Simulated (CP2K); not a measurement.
# C2H4AlN (SMILES [CH3][AlH][C]#N): MNDOD

Aim: the vertical ionisation energy of C2H4AlN at MNDOD, from 2 runs. 

The calculation is run with CP2K 2026.2.

2 further runs of the same task are left out: 2 set aside as unsound or not needed.

### 1 The molecule

The species is C2H4AlN (8 atoms), meant as a singlet with charge 0. SMILES: `[CH3][AlH][C]#N`. The shape comes from GFN2-xTB, which is rough for such elements, and wasn't checked as a minimum.

Bond lengths: C1–Al2 1.979 Å, Al2–C3 1.980 Å, C3–N4 1.154 Å, C1–H5 1.097 Å, C1–H6 1.097 Å, C1–H7 1.099 Å, Al2–H8 1.542 Å. Angles: C1–Al2–C3 122.7°, Al2–C3–N4 179.7°, C1–Al2–H8 126.3°, C3–Al2–H8 111.0°, Al2–C1–H5 113.4°, Al2–C1–H6 113.3°, Al2–C1–H7 110.2°, H5–C1–H6 106.1°, H5–C1–H7 106.7°, H6–C1–H7 106.7°.

### 2 The energy at MNDOD

mol.inp

```
&FORCE_EVAL
  METHOD QUICKSTEP
  &DFT
    &QS
      METHOD MNDOD
      EPS_DEFAULT 1.0E-10
      &SE
        &COULOMB
          CUTOFF [angstrom] 50
          RC_RANGE [angstrom] 0
        &END
        &EXCHANGE
          CUTOFF [angstrom] 50
          RC_RANGE [angstrom] 0
        &END
      &END
    &END
    &POISSON
      PERIODIC NONE
      POISSON_SOLVER ANALYTIC
    &END
    &SCF
      SCF_GUESS ATOMIC
      EPS_SCF 1.0E-06
      MAX_SCF 150
      ADDED_MOS 2
      &DIAGONALIZATION
        ALGORITHM STANDARD
      &END
      &MIXING
        METHOD DIRECT_P_MIXING
        ALPHA 0.4
      &END
    &END
    # extra output
    &PRINT
      &MOMENTS
        PERIODIC F
        REFERENCE COM
        MAX_MOMENT 1
      &END
      &MO ON
        ENERGIES T
        OCCUPATION_NUMBERS T
        NDIGITS 6
        &EACH
          QS_SCF 0
        &END
        ADD_LAST NUMERIC
      &END
      &HIRSHFELD OFF
      &END
    &END
  &END
  # structure
  &SUBSYS
    &CELL
      ABC 16.4 15.4 14.2
      PERIODIC NONE
    &END
    &COORD
      C     -0.761980     1.062400    -0.335400
      Al    -0.138810    -0.670480     0.389520
      C      1.725480    -1.306030     0.188880
      N      2.809540    -1.681440     0.068330
      H     -1.563970     0.961730    -1.076700
      H     -1.144500     1.743240     0.434840
      H      0.065720     1.584350    -0.835030
      H     -0.991480    -1.693770     1.165560
    &END
    &TOPOLOGY
      &CENTER_COORDINATES
      &END
    &END
  &END
&END

&GLOBAL
  PROJECT mol
  RUN_TYPE ENERGY
  PRINT_LEVEL MEDIUM
&END
```

Command:

```
OMP_NUM_THREADS=1 cp2k.psmp mol.inp > mol.out
```

Output:

```text
CP2K| version string:                                       CP2K version 2026.2
[...]
 GLOBAL| Method name                                                        CP2K
[...]
 GLOBAL| Run type                                                         ENERGY
[...]
                             - Atoms:                                          8
[...]
                             - Spherical basis functions:                     25
[...]
 Number of electrons:                                                         20
[...]
     1 P_Mix/Diag. 0.40E+00    0.0     0.90709109       -14.9172081047 -1.49E+01
[...]
    15 DIIS/Diag.  0.21E-06    0.0     0.00000039       -20.9123514958 -1.00E-11
  *** SCF run converged in    15 steps ***
  Core-core repulsion energy [eV]:                            895.71443968639244
  Core Hamiltonian energy [eV]:                              -883.22409247170731
  Two-electron integral energy [eV]:                        -1163.08874221935321
  Electronic energy [eV]:                                   -1464.76846358138391
  Total energy [eV]:                                         -569.05402389499159
  Atomic reference energy [eV]:                               568.85783517666368
  Heat of formation [kcal/mol]:                                -4.52421968153169
[...]
 SE_DIPOLE| Moment [Debye]          2.78187260      -2.05015791       0.26753786
 SE_DIPOLE| Derivative [a.u.]       0.00000000       0.00000000       0.00000000
 ENERGY| Total FORCE_EVAL ( QS ) energy [hartree]            -20.912351495783408
[...]
```

It took 1 s on 1 thread of Intel Xeon Platinum 8375C at 2.90GHz (Ice Lake), shared host; peak memory 0.18 GiB.

### 3 The doublet cation at the same level

run.inp

```
&FORCE_EVAL
    METHOD QS
    &DFT
        CHARGE 1
        MULTIPLICITY 2
        UKS T
        &QS
            METHOD MNDOD
            EPS_DEFAULT 1.0E-10
            &SE
                &COULOMB
                    CUTOFF [angstrom] 50
                    RC_RANGE [angstrom] 0
                &END
                &EXCHANGE
                    CUTOFF [angstrom] 50
                    RC_RANGE [angstrom] 0
                &END
            &END
        &END
        &POISSON
            PERIODIC NONE
            POISSON_SOLVER ANALYTIC
        &END
        &SCF
            SCF_GUESS ATOMIC
            EPS_SCF 1.0E-06
            MAX_SCF 150
            &DIAGONALIZATION
                ALGORITHM STANDARD
            &END
            &MIXING
                METHOD DIRECT_P_MIXING
                ALPHA 0.4
            &END
        &END
        &PRINT
            &MOMENTS
                PERIODIC F
                REFERENCE COM
                MAX_MOMENT 1
            &END
            &MO ON
                ENERGIES T
                OCCUPATION_NUMBERS T
                NDIGITS 6
                &EACH
                    QS_SCF 0
                &END
                ADD_LAST NUMERIC
            &END
            &HIRSHFELD OFF
            &END
        &END
    &END
    &SUBSYS
        &CELL
            ABC 16.4 15.4 14.2
            PERIODIC NONE
        &END
        &COORD
            C     -0.761980     1.062400    -0.335400
            Al    -0.138810    -0.670480     0.389520
            C      1.725480    -1.306030     0.188880
            N      2.809540    -1.681440     0.068330
            H     -1.563970     0.961730    -1.076700
            H     -1.144500     1.743240     0.434840
            H      0.065720     1.584350    -0.835030
            H     -0.991480    -1.693770     1.165560
        &END
        &TOPOLOGY
            &CENTER_COORDINATES
            &END
        &END
    &END
&END
&GLOBAL
    PROJECT run
    RUN_TYPE ENERGY
    PRINT_LEVEL MEDIUM
&END
```

Command:

```
OMP_NUM_THREADS=1 cp2k.psmp -i run.inp -o run.out
```

Output:

```text
CP2K| version string:                                       CP2K version 2026.2
[...]
 GLOBAL| Method name                                                        CP2K
[...]
 GLOBAL| Run type                                                         ENERGY
[...]
                             - Atoms:                                          8
[...]
                             - Spherical basis functions:                     25
[...]
 Number of electrons:                                                         10
[...]
     1 P_Mix/Diag. 0.40E+00    0.0     0.46461103       -14.7014601664 -1.47E+01
[...]
    22 DIIS/Diag.  0.15E-06    0.0     0.00000061       -20.4973483088 -2.87E-12
  *** SCF run converged in    22 steps ***
  Core-core repulsion energy [eV]:                            895.71443968639244
  Core Hamiltonian energy [eV]:                              -856.74131777917523
  Two-electron integral energy [eV]:                        -1193.46866956162876
  Electronic energy [eV]:                                   -1453.47565255998961
  Total energy [eV]:                                         -557.76121287359729
  Atomic reference energy [eV]:                               568.85783517666368
  Heat of formation [kcal/mol]:                               255.89420966683033
[...]
 SE_DIPOLE| Moment [Debye]          7.41003771      -5.75235750       0.87358952
 SE_DIPOLE| Derivative [a.u.]       0.00000000       0.00000000       0.00000000
 ENERGY| Total FORCE_EVAL ( QS ) energy [hartree]            -20.497348308847975
[...]
```

Wall time 1.1 s (1 thread of Intel Xeon Platinum 8375C at 2.90GHz (Ice Lake), shared host); peak memory 0.18 GiB.

### 4 Outcome

Level: MNDOD.

```
                                          quantity           value
                     singlet C2H4AlN: total energy    -20.91235 Eh
                    singlet C2H4AlN: dipole moment          3.47 D
                      singlet C2H4AlN: HOMO energy       -11.70 eV
                      singlet C2H4AlN: LUMO energy        -0.60 eV
                    singlet C2H4AlN: HOMO–LUMO gap        11.10 eV
                singlet C2H4AlN: heat of formation   -4.5 kcal/mol
                      doublet cation: total energy    -20.49735 Eh
doublet cation: HOMO energy (highest over α and β)       -17.03 eV
                 doublet cation: heat of formation  255.9 kcal/mol
vertical ionisation energy (to the doublet cation)       11.293 eV
```

In words: The vertical ionisation energy comes to 11.29 eV (1090 kJ/mol).
